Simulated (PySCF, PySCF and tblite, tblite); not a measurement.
# C₆H₁₂S: a path driven as ring inversion, and NMR exchange

How fast is ring inversion in C₆H₁₂S (`CC1(C)CCSC1`), and when do the exchanging lines merge?

Computed with tblite 0.8.0 (tight binding) and PySCF 2.14.0 (DFT, with response routines of our own); each step states its level. Atoms count from 0 throughout.

### 1 The starting structure

19 atoms, charge 0, multiplicity 1; geometry from: force field or distance geometry start.

Bonds of the start (Å): C0–C1 1.52, C0–H7 1.10, C0–H8 1.10, C0–H9 1.09, C1–C2 1.53, C1–C3 1.54, C1–C6 1.54, C2–H10 1.10, C2–H11 1.09, C2–H12 1.11, C3–C4 1.53, C3–H13 1.10, C3–H14 1.09, C4–H15 1.09, C4–H16 1.10, C4–S5 1.80, C6–H17 1.09, C6–H18 1.10, S5–C6 1.82.

### 2 GFN2-xTB relaxation, start minimum

What the job is given:

```
{"job": {"xc": "GFN2-xTB", "basis": "xTB", "kind": "relax"}, "charge": 0, "multiplicity": 1}
C     -1.143000     1.463300    -0.108200
C     -0.353700     0.167200     0.001100
C     -1.032800    -0.917000    -0.842800
C      1.103900     0.401200    -0.446800
C      1.933300    -0.802600     0.013300
S      1.262100    -1.262700     1.623800
C     -0.251600    -0.269100     1.477400
H     -2.170800     1.336200     0.258800
H     -0.691100     2.268100     0.481400
H     -1.206700     1.803300    -1.143900
H     -1.059700    -0.623300    -1.904000
H     -0.550300    -1.890100    -0.778600
H     -2.085800    -1.055100    -0.516600
H      1.510300     1.304600     0.022800
H      1.176900     0.543300    -1.520600
H      1.821800    -1.643100    -0.669900
H      2.997500    -0.547600     0.082000
H     -0.149400     0.583000     2.150400
H     -1.120600    -0.850500     1.813100
```

On the command line:

```sh
$ OMP_NUM_THREADS=1 python ens_run.py task.json out
```

One launch serves the whole session.

What it wrote:

```text
step      E/eV     max force
  0    -604.78713    0.817
  1    -604.81897    0.301
  2    -604.82670    0.179
  3    -604.83175    0.181
  4    -604.83730    0.227
  5    -604.84103    0.189
  6    -604.84285    0.077
  7    -604.84345    0.049
  8    -604.84376    0.047
  9    -604.84402    0.046
 10    -604.84423    0.038
 11    -604.84445    0.037
 12    -604.84474    0.049
 13    -604.84515    0.061
 14    -604.84559    0.053
 15    -604.84594    0.037
 16    -604.84620    0.038
 17    -604.84641    0.034
 18    -604.84662    0.037
 19    -604.84678    0.029
 20    -604.84691    0.028
 21    -604.84702    0.029
 22    -604.84717    0.033
 23    -604.84733    0.034
 24    -604.84750    0.036
 25    -604.84768    0.037
 26    -604.84792    0.047
 27    -604.84825    0.064
 28    -604.84862    0.055
 29    -604.84890    0.040
 30    -604.84907    0.029
 31    -604.84921    0.036
 32    -604.84934    0.037
 33    -604.84944    0.022
 34    -604.84951    0.019
 35    -604.84955    0.014
 36    -604.84959    0.017
 37    -604.84963    0.012
 38    -604.84965    0.010
 39    -604.84966    0.009
 40    -604.84968    0.012
 41    -604.84969    0.011
 42    -604.84971    0.011
 43    -604.84972    0.009
 44    -604.84973    0.007
 45    -604.84974    0.006
 46    -604.84974    0.007
 47    -604.84975    0.006
 48    -604.84975    0.004
 49    -604.84975    0.002
```

Relaxing gained 0.063 eV and moved the atoms by 0.06 Å on average (rms).

### 3 Relaxed scan, ring torsion 1 driven

What the job is given:

```
{"job": {"xc": "GFN2-xTB", "basis": "xTB", "coordinate": [["t", [1, 3, 4, 5], 1.0]], "kind": "drive"}, "charge": 0, "multiplicity": 1}
C     -1.167639     1.474431    -0.105008
C     -0.356955     0.183030     0.000949
C     -1.024128    -0.914256    -0.829338
C      1.093960     0.406113    -0.447961
C      1.915250    -0.797052    -0.013331
S      1.193363    -1.379869     1.566920
C     -0.243182    -0.259427     1.459592
H     -2.175011     1.322281     0.275777
H     -0.701676     2.274466     0.466451
H     -1.236523     1.789001    -1.143873
H     -0.987253    -0.667092    -1.888134
H     -0.530247    -1.870553    -0.677518
H     -2.067003    -1.022690    -0.538814
H      1.479678     1.305279     0.037827
H      1.159878     0.545464    -1.527657
H      1.855670    -1.616890    -0.728742
H      2.961796    -0.552036     0.158034
H     -0.058489     0.588911     2.120384
H     -1.121292    -0.799859     1.806979
```

What it wrote:

```text
point  coordinate     E/eV
  0    -20.400     -604.83128
  1     -7.000     -604.79976
  2      6.500     -604.77822
  3     20.000     -604.77299
  4     33.500     -604.77315
```

Hardware: 1 thread of Intel Xeon Platinum 8375C at 2.90GHz, shared host.

The highest point is number 3, 1.3 kcal/mol above the first.

### 4 Relaxed scan, ring torsion 4 driven

What the job is given:

```
{"job": {"xc": "GFN2-xTB", "basis": "xTB", "coordinate": [["t", [5, 6, 1, 3], 1.0]], "kind": "drive"}, "charge": 0, "multiplicity": 1}
C     -0.932258     1.504162     0.045959
C     -0.378393     0.083100    -0.071182
C     -1.335835    -0.776332    -0.899209
C      1.026332     0.082511    -0.726958
C      2.059554    -0.418694     0.273992
S      1.189488    -1.650915     1.285628
C     -0.233657    -0.527036     1.332591
H     -1.885349     1.496719     0.570895
H     -0.243335     2.144690     0.593161
H     -1.088974     1.930161    -0.942558
H     -1.392587    -0.406869    -1.920981
H     -0.991522    -1.808299    -0.919449
H     -2.336264    -0.754492    -0.471685
H      1.296361     1.080374    -1.074889
H      1.020137    -0.583556    -1.590529
H      2.917561    -0.889791    -0.198712
H      2.402954     0.375115     0.939770
H     -0.022133     0.239950     2.080209
H     -1.112640    -1.089370     1.637649
```

What it wrote:

```text
point  coordinate     E/eV
  0    -13.600     -604.77556
  1     -0.200     -604.78335
  2     13.300     -604.79998
  3     26.800     -604.82806
  4     39.900     -604.84782
```

Hardware: 1 thread of Intel Xeon Platinum 8375C at 2.90GHz, shared host.

### 5 Nudged elastic band, leg 1

What the job is given:

```
{"job": {"xc": "GFN2-xTB", "basis": "xTB", "kind": "neb"}, "charge": 0, "multiplicity": 1}
C     -1.167639     1.474431    -0.105008
C     -0.356955     0.183030     0.000949
C     -1.024128    -0.914256    -0.829338
C      1.093960     0.406113    -0.447961
C      1.915250    -0.797052    -0.013331
S      1.193363    -1.379869     1.566920
C     -0.243182    -0.259427     1.459592
H     -2.175011     1.322281     0.275777
H     -0.701676     2.274466     0.466451
H     -1.236523     1.789001    -1.143873
H     -0.987253    -0.667092    -1.888134
H     -0.530247    -1.870553    -0.677518
H     -2.067003    -1.022690    -0.538814
H      1.479678     1.305279     0.037827
H      1.159878     0.545464    -1.527657
H      1.855670    -1.616890    -0.728742
H      2.961796    -0.552036     0.158034
H     -0.058489     0.588911     2.120384
H     -1.121292    -0.799859     1.806979
```

What it wrote:

```text
image   E - E0 / eV
  0       0.0000
  1       0.0210
  2       0.0520
  3       0.0709
  4       0.0800
  5       0.0865
  6       0.0762
```

The highest point is number 5, 2.0 kcal/mol above the first.

### 6 Saddle search, leg 1

What the job is given:

```
{"job": {"xc": "GFN2-xTB", "basis": "xTB", "kind": "saddle"}, "charge": 0, "multiplicity": 1}
C     -1.001378     1.510966     0.013322
C     -0.375473     0.117649    -0.057499
C     -1.278598    -0.813044    -0.868387
C      1.036221     0.147661    -0.698376
C      2.037288    -0.510398     0.247656
S      1.087619    -1.732469     1.200217
C     -0.207207    -0.470761     1.349160
H     -1.986182     1.460297     0.474441
H     -0.384252     2.192989     0.594886
H     -1.116748     1.921198    -0.987705
H     -1.363752    -0.462463    -1.894555
H     -0.862654    -1.818538    -0.874067
H     -2.274532    -0.855842    -0.433109
H      1.350301     1.168646    -0.919686
H      1.011352    -0.405877    -1.637207
H      2.857646    -1.003507    -0.266636
H      2.439874     0.202875     0.969031
H      0.149160     0.276100     2.061578
H     -1.118686    -0.925482     1.726936
```

What it wrote:

```text
step      E/eV     max force
  0    -604.76324   0.0576
  1    -604.77270   0.0948
  2    -604.77307   0.0525
  3    -604.77322   0.0091
  4    -604.77319   0.0276
  5    -604.77325   0.0045
  6    -604.77325   0.0010
lowest wavenumbers (cm-1): -20.3 165.0 232.7 265.0 311.9 323.1
```

Point group C1; 1 imaginary mode, 20i cm⁻¹, carried by C4, C3, C2. It was not shown to link both ends.

### 7 Saddle search, leg 1

What the job is given:

```
{"job": {"xc": "GFN2-xTB", "basis": "xTB", "kind": "saddle"}, "charge": 0, "multiplicity": 1}
C     -1.026822     1.504010    -0.002397
C     -0.377584     0.121191    -0.051385
C     -1.253744    -0.831692    -0.867972
C      1.043597     0.187851    -0.664424
C      2.039738    -0.562429     0.220569
S      1.076097    -1.696672     1.264614
C     -0.221787    -0.434287     1.367886
H     -2.017071     1.445670     0.443834
H     -0.426680     2.192672     0.588099
H     -1.126989     1.907631    -1.006913
H     -1.347759    -0.480819    -1.893541
H     -0.820071    -1.829415    -0.879420
H     -2.250173    -0.896886    -0.435335
H      1.365863     1.224474    -0.771995
H      1.027704    -0.259863    -1.657640
H      2.756622    -1.147463    -0.349806
H      2.578337     0.115064     0.884980
H      0.113597     0.334560     2.067266
H     -1.132875    -0.893593     1.743581
```

What it wrote:

```text
step      E/eV     max force
  0    -604.77299   0.0304
  1    -604.77320   0.0309
  2    -604.77247   0.1033
  3    -604.77327   0.0022
lowest wavenumbers (cm-1): -24.9 162.6 231.2 262.3 310.3 323.3
```

Point group C1; 1 imaginary mode, 25i cm⁻¹, carried by C4, C3, C2. Steps downhill from it reached both ends.

### 8 Nudged elastic band, leg 2

What the job is given:

```
{"job": {"xc": "GFN2-xTB", "basis": "xTB", "kind": "neb"}, "charge": 0, "multiplicity": 1}
C     -0.932258     1.504162     0.045959
C     -0.378393     0.083100    -0.071182
C     -1.335835    -0.776332    -0.899209
C      1.026332     0.082511    -0.726958
C      2.059554    -0.418694     0.273992
S      1.189488    -1.650915     1.285628
C     -0.233657    -0.527036     1.332591
H     -1.885349     1.496719     0.570895
H     -0.243335     2.144690     0.593161
H     -1.088974     1.930161    -0.942558
H     -1.392587    -0.406869    -1.920981
H     -0.991522    -1.808299    -0.919449
H     -2.336264    -0.754492    -0.471685
H      1.296361     1.080374    -1.074889
H      1.020137    -0.583556    -1.590529
H      2.917561    -0.889791    -0.198712
H      2.402954     0.375115     0.939770
H     -0.022133     0.239950     2.080209
H     -1.112640    -1.089370     1.637649
```

What it wrote:

```text
image   E - E0 / eV
  0       0.0000
  1       0.0121
  2       0.0005
  3      -0.0111
  4      -0.0284
  5      -0.0574
  6      -0.0762
```

The highest point is number 1, 0.3 kcal/mol above the first.

### 9 Saddle search, leg 2

What the job is given:

```
{"job": {"xc": "GFN2-xTB", "basis": "xTB", "kind": "saddle"}, "charge": 0, "multiplicity": 1}
C     -0.871825     1.500116     0.082843
C     -0.376406     0.058509    -0.063113
C     -1.370180    -0.736731    -0.913435
C      1.016246     0.015309    -0.737491
C      2.088398    -0.333817     0.282937
S      1.302854    -1.502380     1.430498
C     -0.260445    -0.580428     1.334023
H     -1.818534     1.522902     0.618505
H     -0.151658     2.104409     0.631080
H     -1.024841     1.948306    -0.896610
H     -1.404197    -0.339629    -1.925854
H     -1.072289    -1.782021    -0.960884
H     -2.370483    -0.680251    -0.489404
H      1.247618     0.967747    -1.215599
H      1.010811    -0.755414    -1.510028
H      2.944772    -0.829675    -0.169529
H      2.430933     0.533714     0.848808
H     -0.256609     0.175961     2.120335
H     -1.064164    -1.286628     1.532918
```

What it wrote:

```text
step      E/eV     max force
  0    -604.76145   0.0532
  1    -604.77296   0.0960
  2    -604.76654   0.0509
  3    -604.77213   0.0321
  4    -604.77387   0.0947
  5    -604.77364   0.0177
  6    -604.77429   0.0220
  7    -604.77408   0.0173
  8    -604.77397   0.0110
  9    -604.77380   0.0157
 10    -604.77367   0.0185
 11    -604.77358   0.0097
 12    -604.77345   0.0237
 13    -604.77336   0.0252
 14    -604.77329   0.0266
 15    -604.77324   0.0260
 16    -604.77324   0.0140
 17    -604.77320   0.0266
 18    -604.77322   0.0266
 19    -604.77330   0.0283
 20    -604.77327   0.0024
lowest wavenumbers (cm-1): -25.7 162.6 230.9 262.1 310.1 323.3
```

Point group C1; 1 imaginary mode, 26i cm⁻¹, carried by C4, C3, C2. It was not shown to link both ends.

### 10 Saddle search, leg 2

What the job is given:

```
{"job": {"xc": "GFN2-xTB", "basis": "xTB", "kind": "saddle"}, "charge": 0, "multiplicity": 1}
C     -0.820681     1.491581     0.089947
C     -0.375460     0.036647    -0.076835
C     -1.404421    -0.718124    -0.918553
C      1.010025    -0.031009    -0.758896
C      2.067713    -0.279781     0.301937
S      1.322238    -1.526073     1.392213
C     -0.249886    -0.614327     1.315767
H     -1.762100     1.539501     0.633727
H     -0.075147     2.061370     0.641237
H     -0.964318     1.957225    -0.882809
H     -1.441272    -0.305769    -1.924266
H     -1.141526    -1.771220    -0.986323
H     -2.393716    -0.634170    -0.474527
H      1.218198     0.888843    -1.306736
H      1.026592    -0.861370    -1.466995
H      2.998134    -0.670710    -0.101721
H      2.271937     0.612552     0.895219
H     -0.230902     0.139754     2.104884
H     -1.055407    -1.314919     1.522729
```

What it wrote:

```text
step      E/eV     max force
  0    -604.77556   0.0282
  1    -604.77485   0.0477
  2    -604.77458   0.0335
  3    -604.77431   0.0235
  4    -604.77407   0.0277
  5    -604.77382   0.0355
  6    -604.77373   0.0130
  7    -604.77357   0.0243
  8    -604.77346   0.0250
  9    -604.77337   0.0258
 10    -604.77330   0.0258
 11    -604.77329   0.0146
 12    -604.77322   0.0271
 13    -604.77319   0.0257
 14    -604.77320   0.0279
 15    -604.77327   0.0257
 16    -604.77325   0.0127
 17    -604.77319   0.0275
 18    -604.77322   0.0261
 19    -604.77325   0.0279
 20    -604.77326   0.0024
lowest wavenumbers (cm-1): -17.6 167.6 234.3 267.6 313.5 323.0
```

Point group C1; 1 imaginary mode, 18i cm⁻¹, carried by C2, C3, C4, C6. It was not shown to link both ends.

### 11 Shieldings, start: BP86/pcSseg-1

What the job is given:

```
{"job": {"kind": "nmr", "xc": "BP86", "basis": "pcSseg-1", "pop": false}, "charge": 0, "multiplicity": 1}
C     -1.167639     1.474431    -0.105008
C     -0.356955     0.183030     0.000949
C     -1.024128    -0.914256    -0.829338
C      1.093960     0.406113    -0.447961
C      1.915250    -0.797052    -0.013331
S      1.193363    -1.379869     1.566920
C     -0.243182    -0.259427     1.459592
H     -2.175011     1.322281     0.275777
H     -0.701676     2.274466     0.466451
H     -1.236523     1.789001    -1.143873
H     -0.987253    -0.667092    -1.888134
H     -0.530247    -1.870553    -0.677518
H     -2.067003    -1.022690    -0.538814
H      1.479678     1.305279     0.037827
H      1.159878     0.545464    -1.527657
H      1.855670    -1.616890    -0.728742
H      2.961796    -0.552036     0.158034
H     -0.058489     0.588911     2.120384
H     -1.121292    -0.799859     1.806979
```

What it wrote:

```text
coarse grid: 15584 points
cycle   1  E = -633.8888517248  dE =  4.858e-01  |g| = 5.938e-01  |ddm| = 3.896e+00
cycle   2  E = -633.7546498753  dE =  1.342e-01  |g| = 9.261e-01  |ddm| = 1.422e+00
cycle   3  E = -633.9831762548  dE = -2.285e-01  |g| = 1.308e-01  |ddm| = 1.040e+00
cycle   4  E = -633.9874789870  dE = -4.303e-03  |g| = 3.783e-02  |ddm| = 2.552e-01
cycle   5  E = -633.9877877134  dE = -3.087e-04  |g| = 8.631e-03  |ddm| = 3.578e-02
cycle   6  E = -633.9878034327  dE = -1.572e-05  |g| = 3.354e-03  |ddm| = 1.348e-02
cycle   7  E = -633.9878060467  dE = -2.614e-06  |g| = 9.652e-04  |ddm| = 4.582e-03
final grid: 143464 points
cycle   8  E = -634.0525181273  dE = -7.690e-05  |g| = 6.736e-03  |ddm| = 4.504e-02
cycle   9  E = -634.0524941453  dE =  2.398e-05  |g| = 1.160e-02  |ddm| = 1.717e-02
cycle  10  E = -634.0525292641  dE = -3.512e-05  |g| = 1.289e-03  |ddm| = 1.302e-02
cycle  11  E = -634.0525296636  dE = -3.995e-07  |g| = 3.273e-04  |ddm| = 2.313e-03
cycle  12  E = -634.0525296877  dE = -2.414e-08  |g| = 7.108e-05  |ddm| = 3.104e-04
cycle  13  E = -634.0525296890  dE = -1.230e-09  |g| = 2.931e-05  |ddm| = 1.604e-04
cycle  14  E = -634.0525296892  dE = -2.210e-10  |g| = 7.017e-06  |ddm| = 4.410e-05
converged SCF energy = -634.0525296892

GIAO shielding tensors (ppm)
atom      isotropic    diamagn.    paramagn.     s11        s22        s33       span
  0 C      152.255     245.722     -93.467    125.866    147.038    183.862     57.996
  1 C      133.462     246.118    -112.656    105.208    143.653    151.525     46.316
  2 C      155.696     247.770     -92.074    128.638    152.681    185.769     57.131
  3 C      133.481     248.561    -115.080    102.187    135.634    162.624     60.437
  4 C      144.315     249.927    -105.611    104.798    155.401    172.747     67.949
  5 S      495.048    1055.806    -560.758    205.482    493.406    786.255    580.773
  6 C      131.056     249.634    -118.578     94.455    136.023    162.690     68.235
  7 H       30.472      30.356       0.117     26.578     27.876     36.963     10.385
  8 H       30.781      30.742       0.039     26.788     28.380     37.177     10.390
  9 H       30.288      30.462      -0.174     26.387     27.738     36.740     10.352
 10 H       31.068      31.404      -0.336     27.226     28.517     37.463     10.237
 11 H       29.809      30.991      -1.182     24.461     29.811     35.157     10.696
 12 H       30.827      31.123      -0.296     27.179     27.945     37.357     10.178
 13 H       30.031      32.191      -2.160     24.882     29.373     35.838     10.956
 14 H       30.047      31.929      -1.883     25.978     28.334     35.828      9.850
 15 H       28.513      30.738      -2.224     24.067     25.892     35.582     11.515
 16 H       28.653      29.043      -0.390     23.169     26.308     36.483     13.315
 17 H       28.768      31.735      -2.966     22.545     28.721     35.039     12.495
 18 H       29.253      31.363      -2.110     25.030     27.732     34.998      9.968
```

It took 54 s on 1 thread of Intel Xeon Platinum 8375C at 2.90GHz, shared host; peak memory 0.7 GiB.

In short: HOMO -4.96 eV, LUMO -0.02 eV; dipole 2.12 D.

(Continued in part 2 of 2.)
